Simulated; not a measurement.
# Ga64As63N defect cell: levels of theory, part 3 of 3

Aim: for Ga64As63N defect cell, compare levels of theory; the runs are relaxing the atoms and single point.

DFT PBEsol, scalar-relativistic, plane waves, PAW, and further levels as typed in the inputs. The steps go on from the part before.

## 3. Single point

It takes the final geometry of step 2.

File input.yaml:

```yaml
crystal:
  lattice:
    - [0.0, 11.3066, 11.3066]
    - [11.3066, 0.0, 11.3066]
    - [11.3066, 11.3066, 0.0]
  atoms:
    - { symbol: Ga, position: [0.009535918, 0.009535918, 0.009535918] }
    - { symbol: Ga, position: [0.009535918, 0.009535918, 0.2213922459] }
    - { symbol: Ga, position: [-2.68135e-05, -2.68135e-05, 0.497045173] }
    - { symbol: Ga, position: [-2.68135e-05, -2.68135e-05, 0.753008454] }
    - { symbol: Ga, position: [0.009535918, 0.2213922459, 0.009535918] }
    - { symbol: Ga, position: [0.0010121481, 0.2494492204, 0.2494492204] }
    - { symbol: Ga, position: [0.0001018527, 0.2497505026, 0.5000738224] }
    - { symbol: Ga, position: [0.0010121481, 0.2494492204, 0.7500894111] }
    - { symbol: Ga, position: [-2.68135e-05, 0.497045173, -2.68135e-05] }
    - { symbol: Ga, position: [0.0001018527, 0.5000738224, 0.2497505026] }
    - { symbol: Ga, position: [0.0001018527, 0.5000738224, 0.5000738224] }
    - { symbol: Ga, position: [-2.68135e-05, 0.497045173, 0.753008454] }
    - { symbol: Ga, position: [-2.68135e-05, 0.753008454, -2.68135e-05] }
    - { symbol: Ga, position: [0.0010121481, 0.7500894111, 0.2494492204] }
    - { symbol: Ga, position: [-2.68135e-05, 0.753008454, 0.497045173] }
    - { symbol: Ga, position: [-0.0001036639, 0.7500345546, 0.7500345546] }
    - { symbol: Ga, position: [0.2213922459, 0.009535918, 0.009535918] }
    - { symbol: Ga, position: [0.2494492204, 0.0010121481, 0.2494492204] }
    - { symbol: Ga, position: [0.2497505026, 0.0001018527, 0.5000738224] }
    - { symbol: Ga, position: [0.2494492204, 0.0010121481, 0.7500894111] }
    - { symbol: Ga, position: [0.2494492204, 0.2494492204, 0.0010121481] }
    - { symbol: Ga, position: [0.2500062681, 0.2500062681, 0.2500062681] }
    - { symbol: Ga, position: [0.2500062681, 0.2500062681, 0.4999811957] }
    - { symbol: Ga, position: [0.2494492204, 0.2494492204, 0.7500894111] }
    - { symbol: Ga, position: [0.2497505026, 0.5000738224, 0.0001018527] }
    - { symbol: Ga, position: [0.2500062681, 0.4999811957, 0.2500062681] }
    - { symbol: Ga, position: [0.2497505026, 0.5000738224, 0.5000738224] }
    - { symbol: Ga, position: [0.250522995, 0.4994832156, 0.7499968947] }
    - { symbol: Ga, position: [0.2494492204, 0.7500894111, 0.0010121481] }
    - { symbol: Ga, position: [0.2494492204, 0.7500894111, 0.2494492204] }
    - { symbol: Ga, position: [0.250522995, 0.7499968947, 0.4994832156] }
    - { symbol: Ga, position: [0.250522995, 0.7499968947, 0.7499968947] }
    - { symbol: Ga, position: [0.497045173, -2.68135e-05, -2.68135e-05] }
    - { symbol: Ga, position: [0.5000738224, 0.0001018527, 0.2497505026] }
    - { symbol: Ga, position: [0.5000738224, 0.0001018527, 0.5000738224] }
    - { symbol: Ga, position: [0.497045173, -2.68135e-05, 0.753008454] }
    - { symbol: Ga, position: [0.5000738224, 0.2497505026, 0.0001018527] }
    - { symbol: Ga, position: [0.4999811957, 0.2500062681, 0.2500062681] }
    - { symbol: Ga, position: [0.5000738224, 0.2497505026, 0.5000738224] }
    - { symbol: Ga, position: [0.4994832156, 0.250522995, 0.7499968947] }
    - { symbol: Ga, position: [0.5000738224, 0.5000738224, 0.0001018527] }
    - { symbol: Ga, position: [0.5000738224, 0.5000738224, 0.2497505026] }
    - { symbol: Ga, position: [0.4999715501, 0.4999715501, 0.4999715501] }
    - { symbol: Ga, position: [0.4999715501, 0.4999715501, 0.7500853496] }
    - { symbol: Ga, position: [0.497045173, 0.753008454, -2.68135e-05] }
    - { symbol: Ga, position: [0.4994832156, 0.7499968947, 0.250522995] }
    - { symbol: Ga, position: [0.4999715501, 0.7500853496, 0.4999715501] }
    - { symbol: Ga, position: [0.4994832156, 0.7499968947, 0.7499968947] }
    - { symbol: Ga, position: [0.753008454, -2.68135e-05, -2.68135e-05] }
    - { symbol: Ga, position: [0.7500894111, 0.0010121481, 0.2494492204] }
    - { symbol: Ga, position: [0.753008454, -2.68135e-05, 0.497045173] }
    - { symbol: Ga, position: [0.7500345546, -0.0001036639, 0.7500345546] }
    - { symbol: Ga, position: [0.7500894111, 0.2494492204, 0.0010121481] }
    - { symbol: Ga, position: [0.7500894111, 0.2494492204, 0.2494492204] }
    - { symbol: Ga, position: [0.7499968947, 0.250522995, 0.4994832156] }
    - { symbol: Ga, position: [0.7499968947, 0.250522995, 0.7499968947] }
    - { symbol: Ga, position: [0.753008454, 0.497045173, -2.68135e-05] }
    - { symbol: Ga, position: [0.7499968947, 0.4994832156, 0.250522995] }
    - { symbol: Ga, position: [0.7500853496, 0.4999715501, 0.4999715501] }
    - { symbol: Ga, position: [0.7499968947, 0.4994832156, 0.7499968947] }
    - { symbol: Ga, position: [0.7500345546, 0.7500345546, -0.0001036639] }
    - { symbol: Ga, position: [0.7499968947, 0.7499968947, 0.250522995] }
    - { symbol: Ga, position: [0.7499968947, 0.7499968947, 0.4994832156] }
    - { symbol: Ga, position: [0.7500345546, 0.7500345546, 0.7500345546] }
    - { symbol: "N", position: [0.0625, 0.0625, 0.0625] }
    - { symbol: As, position: [0.0623722071, 0.0623722071, 0.3063525892] }
    - { symbol: As, position: [0.0620493174, 0.0620493174, 0.5629506826] }
    - { symbol: As, position: [0.0623722071, 0.0623722071, 0.8189029965] }
    - { symbol: As, position: [0.0623722071, 0.3063525892, 0.0623722071] }
    - { symbol: As, position: [0.062538802, 0.3124405274, 0.3124405274] }
    - { symbol: As, position: [0.062538802, 0.3124405274, 0.5625801432] }
    - { symbol: As, position: [0.0623722071, 0.3063525892, 0.8189029965] }
    - { symbol: As, position: [0.0620493174, 0.5629506826, 0.0620493174] }
    - { symbol: As, position: [0.062538802, 0.5625801432, 0.3124405274] }
    - { symbol: As, position: [0.0620493174, 0.5629506826, 0.5629506826] }
    - { symbol: As, position: [0.062862096, 0.5620308806, 0.8125535117] }
    - { symbol: As, position: [0.0623722071, 0.8189029965, 0.0623722071] }
    - { symbol: As, position: [0.0623722071, 0.8189029965, 0.3063525892] }
    - { symbol: As, position: [0.062862096, 0.8125535117, 0.5620308806] }
    - { symbol: As, position: [0.062862096, 0.8125535117, 0.8125535117] }
    - { symbol: As, position: [0.3063525892, 0.0623722071, 0.0623722071] }
    - { symbol: As, position: [0.3124405274, 0.062538802, 0.3124405274] }
    - { symbol: As, position: [0.3124405274, 0.062538802, 0.5625801432] }
    - { symbol: As, position: [0.3063525892, 0.0623722071, 0.8189029965] }
    - { symbol: As, position: [0.3124405274, 0.3124405274, 0.062538802] }
    - { symbol: As, position: [0.3125, 0.3125, 0.3125] }
    - { symbol: As, position: [0.3124405274, 0.3124405274, 0.5625801432] }
    - { symbol: As, position: [0.3120741977, 0.3120741977, 0.8129258023] }
    - { symbol: As, position: [0.3124405274, 0.5625801432, 0.062538802] }
    - { symbol: As, position: [0.3124405274, 0.5625801432, 0.3124405274] }
    - { symbol: As, position: [0.3124940199, 0.5624738803, 0.5624738803] }
    - { symbol: As, position: [0.3124940199, 0.5624738803, 0.8125582196] }
    - { symbol: As, position: [0.3063525892, 0.8189029965, 0.0623722071] }
    - { symbol: As, position: [0.3120741977, 0.8129258023, 0.3120741977] }
    - { symbol: As, position: [0.3124940199, 0.8125582196, 0.5624738803] }
    - { symbol: As, position: [0.3120741977, 0.8129258023, 0.8129258023] }
    - { symbol: As, position: [0.5629506826, 0.0620493174, 0.0620493174] }
    - { symbol: As, position: [0.5625801432, 0.062538802, 0.3124405274] }
    - { symbol: As, position: [0.5629506826, 0.0620493174, 0.5629506826] }
    - { symbol: As, position: [0.5620308806, 0.062862096, 0.8125535117] }
    - { symbol: As, position: [0.5625801432, 0.3124405274, 0.062538802] }
    - { symbol: As, position: [0.5625801432, 0.3124405274, 0.3124405274] }
    - { symbol: As, position: [0.5624738803, 0.3124940199, 0.5624738803] }
    - { symbol: As, position: [0.5624738803, 0.3124940199, 0.8125582196] }
    - { symbol: As, position: [0.5629506826, 0.5629506826, 0.0620493174] }
    - { symbol: As, position: [0.5624738803, 0.5624738803, 0.3124940199] }
    - { symbol: As, position: [0.5625, 0.5625, 0.5625] }
    - { symbol: As, position: [0.5624738803, 0.5624738803, 0.8125582196] }
    - { symbol: As, position: [0.5620308806, 0.8125535117, 0.062862096] }
    - { symbol: As, position: [0.5624738803, 0.8125582196, 0.3124940199] }
    - { symbol: As, position: [0.5624738803, 0.8125582196, 0.5624738803] }
    - { symbol: As, position: [0.5620308806, 0.8125535117, 0.8125535117] }
    - { symbol: As, position: [0.8189029965, 0.0623722071, 0.0623722071] }
    - { symbol: As, position: [0.8189029965, 0.0623722071, 0.3063525892] }
    - { symbol: As, position: [0.8125535117, 0.062862096, 0.5620308806] }
    - { symbol: As, position: [0.8125535117, 0.062862096, 0.8125535117] }
    - { symbol: As, position: [0.8189029965, 0.3063525892, 0.0623722071] }
    - { symbol: As, position: [0.8129258023, 0.3120741977, 0.3120741977] }
    - { symbol: As, position: [0.8125582196, 0.3124940199, 0.5624738803] }
    - { symbol: As, position: [0.8129258023, 0.3120741977, 0.8129258023] }
    - { symbol: As, position: [0.8125535117, 0.5620308806, 0.062862096] }
    - { symbol: As, position: [0.8125582196, 0.5624738803, 0.3124940199] }
    - { symbol: As, position: [0.8125582196, 0.5624738803, 0.5624738803] }
    - { symbol: As, position: [0.8125535117, 0.5620308806, 0.8125535117] }
    - { symbol: As, position: [0.8125535117, 0.8125535117, 0.062862096] }
    - { symbol: As, position: [0.8129258023, 0.8129258023, 0.3120741977] }
    - { symbol: As, position: [0.8125535117, 0.8125535117, 0.5620308806] }
    - { symbol: As, position: [0.8125, 0.8125, 0.8125] }
scf:
  occupations: { method: gaussian, width: 0.01 }
output:
  eigenvalues: true
hamiltonian:
  xc: pbesol
kpoints:
  mp_grid: { grid: [1, 1, 1] }
```

Launch:

```console
$ dft run input.yaml --threads 16 --pin off --max-ram 98304MiB --backend cpu --events-out ev --progress --plain --runs-dir out
```

Log, cut to the lines that bear on the results:

```text
Warning: RAYON_NUM_THREADS=16 ignored (pool sized by the plan → 16); use --threads N
[...]
Pseudopotentials: kind: paw
Pseudopotential: Ga, paw, valence charge 13, recommended cutoff 420 eV (normal), Ga.paw
Pseudopotential: N, paw, valence charge 5, recommended cutoff 420 eV (normal), N.paw
Pseudopotential: As, paw, valence charge 15, recommended cutoff 420 eV (normal), As.paw
Functional definition: PBEsol
[...]
Crystal: 128 atoms, lattice volume = 2890.853 Å³
[...]
k-points: 1
[...]
SCF iter   1: F=—  HF=-543191.643542 eV  |F-HF|=—  |Δ(HF+E_count)|=         —  Δρ=1.75e-3  dr2=1.29e-1  ethr=1.77e-3  ⟨swp⟩=6.0  Hψ=4165  notcnv=0
[...]
SCF iter   8: F=-543191.568347 eV  HF=-543191.568347 eV  |F-HF|=1.10e-7  |Δ(HF+E_count)|=   1.92e-6  Δρ=1.71e-6  dr2=7.53e-8  ethr=5.61e-12  ⟨swp⟩=8.0  Hψ=4960  notcnv=0
[...]
SCF converged after 8 iterations
Free energy (F): -543191.568347 eV
[...]
E sigma→0 (E₀):  -543191.568347 eV
Fermi energy:    8.071677 eV
[...]
--- Band table (eV) ---
[...]
```

It took 47 s on 16 threads of Intel Xeon at 2.50GHz (Skylake/Cascade Lake), shared host; peak memory 6.9 GiB.

## 4. Single point: r2SCAN

It takes the final geometry of step 2.

Changes to input.yaml since step 3:

```diff
@@ -138,4 +138,9 @@
   eigenvalues: true
+  eigenstates:
+    kpoints: [[0, 0, 0]]
+    top_band: c8
+    e_range: [-1.0, 2.2]
+    unfold: { supercell_matrix: [[4, 0, 0], [0, 4, 0], [0, 0, 4]] }
 hamiltonian:
-  xc: pbesol
+  xc: r2scan
 kpoints:
```

Launch:

```console
$ dft run input.yaml --threads 16 --pin off --max-ram 98304MiB --backend cpu --events-out ev --progress --plain --runs-dir out
```

Log, cut to the lines that bear on the results:

```text
Warning: RAYON_NUM_THREADS=16 ignored (pool sized by the plan → 16); use --threads N
[...]
Pseudopotentials: kind: paw
Pseudopotential: Ga, paw, valence charge 13, recommended cutoff 500 eV (meta_gga), Ga.paw
Pseudopotential: N, paw, valence charge 5, recommended cutoff 500 eV (meta_gga), N.paw
Pseudopotential: As, paw, valence charge 15, recommended cutoff 500 eV (meta_gga), As.paw
Functional definition: r2SCAN
[...]
Crystal: 128 atoms, lattice volume = 2890.853 Å³
[...]
k-points: 1
[...]
SCF iter   1: F=—  HF=-549476.311689 eV  |F-HF|=—  |Δ(HF+E_count)|=         —  Δρ=8.99e-3  dr2=9.78e-1  dr2_τ=3.64e-1  ethr=1.77e-3  ⟨swp⟩=6.0  Hψ=4181  notcnv=0
[...]
SCF iter  10: F=-549477.104432 eV  HF=-549477.104433 eV  |F-HF|=1.14e-7  |Δ(HF+E_count)|=   9.28e-8  Δρ=1.04e-6  dr2=9.34e-8  dr2_τ=5.46e-10  ethr=5.61e-12  ⟨swp⟩=10.0  Hψ=5251  notcnv=0
[...]
NSCF: frozen V_eff on 1 k-points
SCF converged after 10 iterations
Free energy (F): -549477.104432 eV
[...]
E sigma→0 (E₀):  -549477.104432 eV
Fermi energy:    8.176030 eV
[...]
--- Band table (eV) ---
[...]
```

It took 2.8 min on 16 threads of Intel Xeon at 2.50GHz (Skylake/Cascade Lake), shared host; peak memory 21 GiB.

## 5. Single point: r2SCAN with spin-orbit coupling

It takes the final geometry of step 2.

Changes to input.yaml since step 4:

```diff
@@ -138,9 +138,12 @@
   eigenvalues: true
-  eigenstates:
-    kpoints: [[0, 0, 0]]
-    top_band: c8
-    e_range: [-1.0, 2.2]
-    unfold: { supercell_matrix: [[4, 0, 0], [0, 4, 0], [0, 0, 4]] }
+  eigenstates: { kpoints: [[0, 0, 0]], top_band: c4, e_range: [-1.2, 2.2] }
+  write_density: true
+  write_potential: true
+  elf: true
+  volumetric_format: npy
 hamiltonian:
   xc: r2scan
+magnetization:
+  noncollinear: true
+  spin_orbit: true
 kpoints:
```

Launch:

```console
$ dft run input.yaml --threads 16 --pin off --max-ram 98304MiB --backend cpu --events-out ev --progress --plain --runs-dir out
```

Log, cut to the lines that bear on the results:

```text
Warning: RAYON_NUM_THREADS=16 ignored (pool sized by the plan → 16); use --threads N
[...]
Pseudopotentials: kind: paw_fr
Pseudopotential: Ga, paw_fr, valence charge 13, recommended cutoff 500 eV (meta_gga), Ga.paw#standard-fr
Pseudopotential: N, paw_fr, valence charge 5, recommended cutoff 500 eV (meta_gga), N.paw#standard-fr
Pseudopotential: As, paw_fr, valence charge 15, recommended cutoff 500 eV (meta_gga), As.paw#standard-fr
Functional definition: r2SCAN
[...]
  site 123: m = (+0.0000, +0.0000, +0.0000) μB, |m| = 0.0000 μB  (R = 1.01 Å)
  site 124: m = (+0.0000, +0.0000, +0.0000) μB, |m| = 0.0000 μB  (R = 1.01 Å)
  site 125: m = (+0.0000, +0.0000, +0.0000) μB, |m| = 0.0000 μB  (R = 1.01 Å)
  site 126: m = (+0.0000, +0.0000, +0.0000) μB, |m| = 0.0000 μB  (R = 1.01 Å)
  site 127: m = (+0.0000, +0.0000, +0.0000) μB, |m| = 0.0000 μB  (R = 1.01 Å)
Free energy (F): -549129.606013 eV
[...]
E sigma→0 (E₀):  -549129.606013 eV
Fermi energy:    8.228900 eV
[...]
--- Band table (eV) ---
[...]
```

Run time: 70 min. Hardware: 16 threads of Intel Xeon at 2.50GHz (Skylake/Cascade Lake), shared host; peak memory 82 GiB.

Density in a lattice plane of the grid's cell (edges 15.99 and 15.99 Å, at 0.062 of the third edge), which holds N and As.

Ten even steps from ' ' (0.03 e/Å³) to '@' (24.22 e/Å³):
```
                                                
                                                
  --          --          ::          ::        
  ::**        --==        --##        --##      
                                                
                                                
                                                
  ::          ::          ::          ::        
  --##        --##        --##        --##      
                                                
                                                
                                                
  ..          ::          ::          ..        
  ==##        --##        --##        ::@@      
                                                
                                                
                                                
              ::          ..          ..        
    ..        ++++        --##        ..@@      
                                                
```
Columns run along the first of these edges and rows up along the second, over one cell in 24 and 20 even steps from the bottom left corner. Atoms in the plane (fractional): N at (0.06, 0.06), As at (0.06, 0.31), As at (0.06, 0.56), As at (0.06, 0.82), As at (0.31, 0.06), As at (0.31, 0.31), As at (0.31, 0.56), As at (0.31, 0.82), As at (0.56, 0.06), As at (0.56, 0.31), As at (0.56, 0.56), As at (0.56, 0.81), As at (0.82, 0.06), As at (0.82, 0.31), As at (0.81, 0.56), As at (0.81, 0.81).

ELF in the same plane.

Ten even steps from '0' (0.02) to '9' (0.80):
```
321012322432233332233323
997007993005994004994004
736605737605747505747505
951864932954931864931863
387862397852397872397872
232232232222233332233332
994005994005994004994004
747505747505747605747505
931864931864941864931864
397872397872397872397872
233332233332233332233332
983005994004994003884005
867405747505747604767605
822854931864931863941853
497872397872397872397882
236432233332233332233562
331005993004994004994001
899216747405747503757711
585925922844931863851872
248822497962397872398882
```
Columns run along the first of these edges and rows up along the second, over one cell in 24 and 20 even steps from the bottom left corner. Atoms in the plane (fractional): N at (0.06, 0.06), As at (0.06, 0.31), As at (0.06, 0.56), As at (0.06, 0.82), As at (0.31, 0.06), As at (0.31, 0.31), As at (0.31, 0.56), As at (0.31, 0.82), As at (0.56, 0.06), As at (0.56, 0.31), As at (0.56, 0.56), As at (0.56, 0.81), As at (0.82, 0.06), As at (0.82, 0.31), As at (0.81, 0.56), As at (0.81, 0.81).

Both are smooth fields of the valence electrons: close to the nuclei they are not physical.

Outside the cores ELF peaks at 0.86 in the shell around N, 0.7 Å from N; 0.81 on the As–Ga line, 1.1 Å from As.

## 6. Results

What follows sums up all 3 parts.

```
step                            level  energy above the lowest (eV)  gap on the mesh (eV)     time
   2                           PBEsol                         0.000                  0.10  4.9 min
   3                           PBEsol                         0.000                  0.10     47 s
   4                           r2SCAN                           n/a                  0.55  2.8 min
   5  r2SCAN with spin-orbit coupling                           n/a                  0.45   70 min
```

Energies compare only among runs of one formula, size, charge, level and basis; each such set counts from its lowest member.

What this shows: The gap on the mesh runs from 0.10 eV with PBEsol to 0.55 eV with r2SCAN.

These are semilocal Kohn-Sham gaps, which aren't the measured quantity. Such gaps usually fall short of the measured ones.
